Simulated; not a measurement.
# TiSe3: a trial structure relaxed, part 3 of 4

Where does TiSe3 go from the start given, Cu3Au (L1_2) type (Pm-3m, No. 221)?

DFT r2SCAN, scalar-relativistic, plane waves, PAW.

**4. The relaxation**

Input file input.yaml:

```yaml
crystal:
  lattice:
    - [4.3187233006, 0.0, 0.0]
    - [0.0, 4.3187233006, 0.0]
    - [0.0, 0.0, 4.3187233006]
  atoms:
    - { symbol: Ti, position: [0.0, 0.0, 0.0], spin: 1.61 }
    - { symbol: Se, position: [0.0, 0.5, 0.5] }
    - { symbol: Se, position: [0.5, 0.0, 0.5] }
    - { symbol: Se, position: [0.5, 0.5, 0.0] }
basis:
  ecutwfc: 500
kpoints:
  mp_grid: { grid: [12, 12, 12] }
hamiltonian:
  xc: r2scan
scf:
  occupations: { method: gaussian, width: 0.1 }
output:
  forces: true
  stress: true
  eigenvalues: true
  populations: true
magnetization:
  spin_polarized: true
relax:
  adjacent_minimum: "off"
  f_tol: 0.01
  max_steps: 80
  cell: { stress_tol: 0.05 }
```

Command:

```
$ dft run input.yaml --threads 1 --pin off --max-ram 2560MiB --backend cpu --events-out ev --progress --plain --runs-dir out
```

Output:

```text
Warning: RAYON_NUM_THREADS=1 ignored (pool sized by the plan → 1); use --threads N
Engine: dft, x86_64-unknown-linux-gnu
Pseudopotentials: kind: paw
Pseudopotential: Ti, paw, valence charge 12, recommended cutoff 500 eV (meta_gga), Ti.paw
Pseudopotential: Se, paw, valence charge 16, recommended cutoff 500 eV (meta_gga), Se.paw
Functional definition: r2SCAN
  parameter k0 = 0.174
  parameter k1 = 0.065
  parameter a1 = 4.9479
  exchange = r2scan_x(k0 = k0, k1 = k1, a1 = a1)
  correlation = r2scan_c
Crystal: 4 atoms, lattice volume = 80.550 Å³
Basis set: ecut = 500 eV, 2103 PW (Γ), exchange–correlation on 128×128×128 points (64 copies of the dense FFT grid, shifted against one another)
Bands: 37, of which v1, the nominal top of the filled ones, is band 30 counted from 1 (29 counted from 0)
Symmetry: 48 space group operations
Space group: Pm-3m (ITA 221), of the structure as read, at distance tolerance 4.3e-5 Å
Magnetic group: BNS 221.92 (UNI 1594), of the structure as read, at distance tolerance 4.3e-5 Å
k-points: 84 of 1728
Non-local potential: Ti, projectors of the file, l = 0: 3, l = 1: 2, l = 2: 3, l = 3: 1
Non-local potential: Se, projectors of the file, l = 0: 2, l = 1: 2, l = 2: 3, l = 3: 1
PAW form: soft (Blöchl's): semilocal exchange-correlation on the pseudo side does not see the compensation charge
PAW frozen core: Ti, regenerated for the run's functional (the file was generated under x = pbe(κ = 0.804, μ = 0.2195149727645171), c = pbe(β = 0.06672455060314922))
PAW frozen core: Se, regenerated for the run's functional (the file was generated under x = pbe(κ = 0.804, μ = 0.2195149727645171), c = pbe(β = 0.06672455060314922))
PAW one-centre angular grid: Ti, 590 points (default); XC on 160 Gauss nodes
PAW one-centre angular grid: Se, 590 points (default); XC on 160 Gauss nodes
Initial density: superposition of atomic densities (chi_scale 0.1, normalization cell, long waves kept (reshape's long-wave potential 0.00 eV rms))
Starting moments: Σ|m| = 1.61 μB on 1 of 4 sites
Initial wavefunctions: pseudopotential atomic-orbital guess
Functional: x = r2scan, c = r2scan; τ floored in thin density (d = 2e-4 eV/Å³)
SCF iter   1: F=—  HF=-18937.867780 eV  |F-HF|=—  |Δ(HF+E_count)|=         —  Δρ=3.58e-2 (↑3.58e-2 ↓2.05e-2)  dr2=4.71e0  dr2_τ=1.91e-2  dr2_m=7.71e-2  M=1.798 μB ∫|m|=2.048 μB  β_m=1.00  ethr=3.10e-3  ⟨swp⟩=5.4  Hψ=20116  notcnv=0
Mixer restart at iter 1: flushing history
preconditioner: auto → Kerker (q_TF=auto, 2.598 Å⁻¹)  [metal: Δε(μ)=0.009 eV  Ē_g=7.687 eV  σ=0.100 eV  W_gap=0.05  n_scr=26 (ndim 8)  ℏωp=19.4 eV  f_vac=0.000  D(μ)=4.98/eV (n_scr^D=56)]
spin=Collinear: Kerker preconditioning applied to the charge; magnetization (m = ρ↑ − ρ↓) channel mixes plain (no charge-response kernel on spin).
SCF iter   2: F=—  HF=-18938.134907 eV  |F-HF|=—  |Δ(HF+E_count)|=   2.67e-1  Δρ=2.06e-2 (↑2.06e-2 ↓1.80e-2)  dr2=2.32e0  dr2_τ=4.02e-3  dr2_m=1.23e-2  M=1.780 μB ∫|m|=2.191 μB  β_m=1.00  ethr=3.10e-3  ⟨swp⟩=2.0  Hψ=8778  notcnv=0  defer=164  κ⁻¹=1.0e0(r=1)
SCF iter   3: F=—  HF=-18937.952529 eV  |F-HF|=—  |Δ(HF+E_count)|=   1.82e-1  Δρ=1.07e-2 (↑1.07e-2 ↓9.99e-3)  dr2=2.22e-1  dr2_τ=2.08e-3  dr2_m=1.73e-2  M=1.589 μB ∫|m|=2.221 μB  β_m=1.00  ethr=3.10e-3  ⟨swp⟩=2.9  Hψ=10592  notcnv=0  defer=171  κ⁻¹=2.5e-2(r=2)
SCF iter   4: F=—  HF=-18937.932352 eV  |F-HF|=—  |Δ(HF+E_count)|=         —  Δρ=6.35e-3 (↑6.22e-3 ↓6.35e-3)  dr2=8.74e-2  dr2_τ=8.22e-4  dr2_m=6.37e-4  M=1.451 μB ∫|m|=2.066 μB  β_m=1.00  ethr=3.71e-4  ⟨swp⟩=2.0  Hψ=8327  notcnv=0  defer=194
Mixer restart at iter 4: flushing history
SCF iter   5: F=—  HF=-18937.984401 eV  |F-HF|=—  |Δ(HF+E_count)|=   5.20e-2  Δρ=5.30e-3 (↑5.30e-3 ↓4.70e-3)  dr2=5.39e-2  dr2_τ=4.94e-4  dr2_m=4.89e-4  M=1.417 μB ∫|m|=2.011 μB  β_m=1.00  ethr=1.46e-4  ⟨swp⟩=2.0  Hψ=7299  notcnv=0  defer=203  κ⁻¹=1.0e0(r=1)
SCF iter   6: F=—  HF=-18938.062950 eV  |F-HF|=—  |Δ(HF+E_count)|=   7.85e-2  Δρ=2.81e-3 (↑2.81e-3 ↓2.69e-3)  dr2=2.63e-2  dr2_τ=7.97e-5  dr2_m=2.01e-5  M=1.380 μB ∫|m|=1.920 μB  β_m=1.00  ethr=8.98e-5  ⟨swp⟩=2.0  Hψ=12283  notcnv=0  defer=205  κ⁻¹=1.4e-2(r=2)
SCF iter   7: F=—  HF=-18938.085723 eV  |F-HF|=—  |Δ(HF+E_count)|=   2.28e-2  Δρ=1.36e-3 (↑1.31e-3 ↓1.36e-3)  dr2=6.72e-3  dr2_τ=1.04e-5  dr2_m=2.38e-5  M=1.409 μB ∫|m|=1.918 μB  β_m=1.00  ethr=4.38e-5  ⟨swp⟩=2.0  Hψ=9347  notcnv=0  defer=207  κ⁻¹=6.8e-3(r=3)
SCF iter   8: F=—  HF=-18938.085794 eV  |F-HF|=—  |Δ(HF+E_count)|=   7.08e-5  Δρ=7.07e-4 (↑7.07e-4 ↓6.37e-4)  dr2=9.08e-4  dr2_τ=1.92e-5  dr2_m=3.86e-5  M=1.415 μB ∫|m|=1.930 μB  β_m=1.00  ethr=1.12e-5  ⟨swp⟩=2.0  Hψ=11303  notcnv=0  defer=203  κ⁻¹=1.6e-3(r=4)
SCF iter   9: F=—  HF=-18938.087850 eV  |F-HF|=—  |Δ(HF+E_count)|=   2.06e-3  Δρ=4.56e-4 (↑4.56e-4 ↓3.28e-4)  dr2=3.87e-4  dr2_τ=5.69e-6  dr2_m=2.18e-5  M=1.382 μB ∫|m|=1.941 μB  β_m=1.00  ethr=1.51e-6  ⟨swp⟩=2.0  Hψ=9938  notcnv=0  defer=203  κ⁻¹=4.7e-4(r=5)
SCF iter  10: F=—  HF=-18938.087961 eV  |F-HF|=—  |Δ(HF+E_count)|=   1.11e-4  Δρ=2.78e-4 (↑2.78e-4 ↓2.04e-4)  dr2=7.55e-5  dr2_τ=1.63e-6  dr2_m=2.38e-5  M=1.380 μB ∫|m|=1.947 μB  β_m=1.00  ethr=6.45e-7  ⟨swp⟩=2.0  Hψ=9704  notcnv=0  defer=203  κ⁻¹=1.9e-4(r=6)
SCF iter  11: F=—  HF=-18938.088064 eV  |F-HF|=—  |Δ(HF+E_count)|=   1.04e-4  Δρ=1.65e-4 (↑1.65e-4 ↓1.34e-4)  dr2=2.46e-5  dr2_τ=6.38e-7  dr2_m=7.62e-6  M=1.398 μB ∫|m|=1.937 μB  β_m=1.00  ethr=1.26e-7  ⟨swp⟩=2.0  Hψ=8283  notcnv=0  defer=203  κ⁻¹=1.5e-4(r=7)
SCF iter  12: F=—  HF=-18938.088079 eV  |F-HF|=—  |Δ(HF+E_count)|=   1.45e-5  Δρ=7.82e-5 (↑7.36e-5 ↓7.82e-5)  dr2=6.40e-6  dr2_τ=1.18e-7  dr2_m=1.31e-6  M=1.413 μB ∫|m|=1.927 μB  β_m=1.00  ethr=4.11e-8  ⟨swp⟩=2.5  Hψ=9978  notcnv=0  defer=203  κ⁻¹=1.8e-5(r=8)
SCF iter  13: F=—  HF=-18938.088058 eV  |F-HF|=—  |Δ(HF+E_count)|=   2.11e-5  Δρ=6.52e-5 (↑6.52e-5 ↓5.88e-5)  dr2=2.92e-6  dr2_τ=1.01e-7  dr2_m=1.54e-6  M=1.406 μB ∫|m|=1.931 μB  β_m=1.00  ethr=1.07e-8  ⟨swp⟩=2.0  Hψ=9680  notcnv=0  defer=203  κ⁻¹=4.5e-6(r=8)
SCF iter  14: F=—  HF=-18938.088073 eV  |F-HF|=—  |Δ(HF+E_count)|=   1.55e-5  Δρ=3.08e-5 (↑3.08e-5 ↓2.53e-5)  dr2=1.33e-6  dr2_τ=3.47e-8  dr2_m=4.36e-8  M=1.395 μB ∫|m|=1.939 μB  β_m=1.00  ethr=4.86e-9  ⟨swp⟩=2.6  Hψ=11887  notcnv=0  defer=203  κ⁻¹=1.7e-5(r=8)
SCF iter  15: F=—  HF=-18938.088073 eV  |F-HF|=—  |Δ(HF+E_count)|=   5.14e-7  Δρ=1.64e-5 (↑1.64e-5 ↓1.29e-5)  dr2=9.75e-8  dr2_τ=1.05e-8  dr2_m=1.20e-7  M=1.394 μB ∫|m|=1.940 μB  β_m=1.00  ethr=2.21e-9  ⟨swp⟩=2.0  Hψ=11247  notcnv=0  defer=203  κ⁻¹=1.1e-5(r=8)
SCF iter  16: F=—  HF=-18938.088066 eV  |F-HF|=—  |Δ(HF+E_count)|=   6.84e-6  Δρ=6.77e-6 (↑6.51e-6 ↓6.77e-6)  dr2=3.40e-8  dr2_τ=2.27e-9  dr2_m=2.16e-8  M=1.398 μB ∫|m|=1.937 μB  β_m=1.00  ethr=1.63e-10  ⟨swp⟩=2.4  Hψ=11354  notcnv=0  defer=203  κ⁻¹=2.6e-5(r=8)
SCF iter  17: F=—  HF=-18938.088065 eV  |F-HF|=—  |Δ(HF+E_count)|=   7.31e-7  Δρ=3.44e-6 (↑3.44e-6 ↓2.34e-6)  dr2=1.88e-8  dr2_τ=6.14e-10  dr2_m=7.77e-10  M=1.400 μB ∫|m|=1.935 μB  β_m=1.00  ethr=5.66e-11  ⟨swp⟩=2.4  Hψ=11274  notcnv=0  defer=203  κ⁻¹=2.2e-5(r=8)
SCF iter  18: F=—  HF=-18938.088066 eV  |F-HF|=—  |Δ(HF+E_count)|=   2.17e-7  Δρ=3.48e-6 (↑3.48e-6 ↓2.36e-6)  dr2=6.47e-9  dr2_τ=4.68e-10  dr2_m=4.59e-9  M=1.400 μB ∫|m|=1.935 μB  β_m=1.00  ethr=3.14e-11  ⟨swp⟩=2.0  Hψ=9896  notcnv=0  defer=203  κ⁻¹=8.7e-6(r=8)
SCF iter  19: F=—  HF=-18938.088066 eV  |F-HF|=—  |Δ(HF+E_count)|=   4.51e-8  Δρ=1.66e-6 (↑1.66e-6 ↓1.66e-6)  dr2=2.35e-10  dr2_τ=1.21e-10  dr2_m=1.92e-9  M=1.400 μB ∫|m|=1.935 μB  β_m=1.00  ethr=1.08e-11  ⟨swp⟩=2.0  Hψ=11300  notcnv=0  defer=203  κ⁻¹=3.3e-6(r=8)
SCF iter  20: F=-18938.088065 eV  HF=-18938.088065 eV  |F-HF|=2.71e-9  |Δ(HF+E_count)|=   8.97e-8  Δρ=1.81e-6 (↑1.81e-6 ↓1.71e-6)  dr2=2.96e-10  dr2_τ=1.27e-10  dr2_m=2.21e-9  M=1.400 μB ∫|m|=1.935 μB  ethr=1.00e-12  ⟨swp⟩=5.1  Hψ=22858  notcnv=0
SCF 1 converged in 20 iterations: F = -18938.088065 eV  dr2 = 2.96e-10
relax step   1: F+E_penalty+E_count = -18938.08806544 eV  Δ(F+E_penalty+E_count) = +0.000e0 eV  max|allowed force component| = 3.221e-30 eV/Å  Δτ_max = 0.0000 Å  P = -0.229 GPa  Ω = 80.550 Å³  (20 SCF iters, dr2 threshold 1.00e-7 eV, accepted)
[... 17 lines left out ...]
relax step   2: F+E_penalty+E_count = -18938.08824469 eV  Δ(F+E_penalty+E_count) = -1.792e-4 eV  max|allowed force component| = 8.382e-31 eV/Å  Δτ_max = 0.0000 Å  P = +0.160 GPa  Ω = 80.123 Å³  energy of the carried Pulay correction = +8.621e-5 eV  (9 SCF iters, dr2 threshold 1.31e-7 eV, accepted)
[... 13 lines left out ...]
relax step   3: F+E_penalty+E_count = -18938.08829660 eV  Δ(F+E_penalty+E_count) = -5.192e-5 eV  max|allowed force component| = 1.578e-30 eV/Å  Δτ_max = 0.0000 Å  P = -0.000 GPa  Ω = 80.298 Å³  energy of the carried Pulay correction = +5.074e-5 eV  (9 SCF iters, dr2 threshold 6.42e-8 eV, accepted)
[... 12 lines left out ...]
relax step   4: F+E_penalty+E_count = -18938.08824947 eV  Δ(F+E_penalty+E_count) = +4.713e-5 eV  max|allowed force component| = 1.841e-30 eV/Å  Δτ_max = 0.0000 Å  P = -0.001 GPa  Ω = 80.298 Å³  stress off target by 9.61e-4 GPa  SCF on the basis re-selected at this cell (its energy is not comparable with the rows above)  (8 SCF iters)
basis re-selected at this cell: Δ(F+E_penalty+E_count) = +4.713e-5 eV, ΔP = -0.000 GPa vs the last step (what re-selecting the basis moved, of the pressure what is left beyond the Pulay correction that the steps carried, after the strain that the cell walked since its last selection, with what the two solves' SCF thresholds leave and, on support functions, any second-order correction that the steps lacked; it is no measure of the basis error at this ecutwfc). This SCF's stress stands 9.61e-4 GPa from its target on what of the cell is left free (relax.cell.stress_tol is 5.00e-2 GPa) and its largest allowed force component is 1.84e-30 eV/Å (relax.f_tol is 1.00e-2 eV/Å): within both
SCF converged after 8 iterations
Stability not checked: this state was not tested for a lower state beside it, because the mixer in use, unlike msr1, does not test its closes by its own steps (another_mixer; see scf.mixing.algorithm and scf.lower_state_search)
Magnetization: 1.3993 μB (30.6996 up, 29.3004 down)
Absolute magnetization: 1.9206 μB (∫|ρ↑−ρ↓|, with the PAW one-centre terms)
Spin contamination: 0.1629 ħ² per cell (⟨S²⟩ above its minimum at these occupations)
Per-site moments (μB) at R_I (Å): [(1.4872669234146936, 1.258378858681813), (-0.0784012676011712, 1.258378858681813), (-0.07840126760117072, 1.258378858681813), (-0.07840126760117086, 1.258378858681813)]
Free energy (F): -18938.088249 eV
Harris-Foulkes:  -18938.088249 eV  (|F-HF|=0.00e0)
Internal energy: -18938.075039 eV  (E = F + TS)
E sigma→0 (E₀):  -18938.081644 eV
Entropy (-TS):   -0.013211 eV (-3.303 meV/atom)
Fermi energy:    11.798017 eV
--- Per-component energies (eV) ---
  E_band       = -1236.556993
  E_kinetic    = 625.368222
  E_local      = -7166.067740  (includes V_loc(G=0)·N_el)
  E_nonlocal   = -1770.701427
  E_hartree    = 3531.500902
  E_xc         = -386.131754
  E_vxc        = -448.058616  (∫ρ·V_xc dr)
  E_paw        = -6835.005356  (= ΣΔE_a)
  E_vpaw       = 435.014745  (= ΣTr[D̂ρ^β])
  E_aug_tail   = -0.000555  (compensation charges beyond the density's cutoff)
  E_vtau       = 24.886599  (kinetic-family band-sum trace: ∫τ·v_τ [+ j·A + Jᵃ·Aᵃ] dr)
  E_ewald      = -6931.489563
  E_core_change = -5.547768  (= ΣΔE_core)
  E_smearing   = -0.013211  (= −TS)
  E_closure    = -0.000000  (closes the sum)
  Σ components = -18938.088249   (vs F -18938.088249, Δ=0.00e0)
--- Forces (eV/Å), atoms counted from 1 ---
  atom   1  Ti    -0.00000000     0.00000000    -0.00000000
  atom   2  Se     0.00000000    -0.00000000    -0.00000000
  atom   3  Se    -0.00000000     0.00000000     0.00000000
  atom   4  Se    -0.00000000     0.00000000     0.00000000
  max |Σ_I F_I| component: 4.21e-30 eV/Å
--- Stress (GPa, compression-positive) ---
       -0.000961       0.000000      -0.000000
        0.000000      -0.000961      -0.000000
       -0.000000      -0.000000      -0.000961
  P = ⅓ Tr σ = -0.0010 GPa (-0.010 kbar)
--- Band table (eV; the first three rows and the last of 168) ---
  k-point 0 ↑: bands = ["-48.7031", "-37.5301", "-37.5213", "-37.5213", "-37.5088", "-37.5088", "-37.5088", "-37.4913", "-37.4913", "-37.4913", "-37.4348", "-37.4348", "-37.4348", "-37.4336", "-37.4336", "-37.4244", "-23.9674", "-23.9674", "-23.9674", "-4.6824", "-0.5813", "-0.5813", "5.9469", "5.9469", "5.9469", "10.3952", "10.3952", "10.3952", "10.8167", "10.8167", "11.9316", "11.9316", "11.9316", "12.5106", "12.7952", "12.7952", "12.7952"]
[... 3 lines left out ...]
--- Relaxed structure (3 steps of the walk, 3 accepted, 1 SCFs on fresh bases) ---
  F+E_penalty+E_count = -18938.08824947 eV   max|allowed force component| = 1.841e-30 eV/Å   (the final SCF, on the basis selected at the relaxed cell)
  cell:  # Å, volume = 80.2985 Å³
    - [4.31422169345793, 5.4568015090971685e-34, 1.1234591342258874e-34]
    - [6.098778157226247e-34, 4.31422169345793, -1.4444474582904267e-34]
    - [1.1234591342258874e-34, -1.4444474582904267e-34, 4.31422169345793]
  atoms:
    - { symbol: Ti, position: [-9.363185102261756e-37, 8.709939629949205e-38, 6.53245472246405e-38] }
    - { symbol: Se, position: [3.99205566380008e-37, 0.5, 0.5] }
    - { symbol: Se, position: [0.5, -8.709939629896111e-38, 0.5] }
    - { symbol: Se, position: [0.5, 0.5, -7.984111327309618e-38] }
--- Löwdin populations: 4 sites ---
  site symbol       q [e]    m [muB]
     0     Ti     11.1360     1.6952
     1     Se     16.2235    -0.1024
     2     Se     16.2235    -0.1024
     3     Se     16.2235    -0.1024
  spilling = 0.003225 (of n_electrons = 60.000000)
```

Run time: 2.3 min. Hardware: 1 thread of INTEL XEON PLATINUM 8581C at 2.30GHz (Emerald Rapids), shared host; peak memory 0.92 GiB.

The steps of the relaxation:

```
step  energy from step 1 (eV/cell)  largest force component (eV/Å)  pressure (GPa)  volume (Å³)
   1                        0.0000                          0.0000           -0.23        80.55
   2                       -0.0002                          0.0000            0.16        80.12
   3                       -0.0002                          0.0000            0.00        80.30
   4                       -0.0002                          0.0000            0.00        80.30
```

Step 1 is the start. Step 4 repeats the geometry before it on a plane-wave basis chosen anew for that cell, so its energy need not be comparable with the rows above.

|  | before | after | change |
| --- | --- | --- | --- |
| a (Å) | 4.319 | 4.314 | -0.1 % |
| b (Å) | 4.319 | 4.314 | -0.1 % |
| c (Å) | 4.319 | 4.314 | -0.1 % |
| volume (Å³/atom) | 20.14 | 20.07 | -0.3 % |
| shortest distance (Å) | 3.054 | 3.051 | -0.1 % |
| space group (0.01 Å) | Pm-3m | Pm-3m | same |

Forces and stress were held to the start's 48 operations: a distortion of lower symmetry was not tested.

By site:

```tsv
atom	moment in the atom's sphere (μB)	Löwdin electrons
Ti1	1.49	11.14
Se2	-0.08	16.22
Se3	-0.08	16.22
Se4	-0.08	16.22
```

The Löwdin counts miss 0.19 of the 60 electrons, which the atomic orbitals do not span, so they are no charges.

(Part 3 of 4 ends here.)
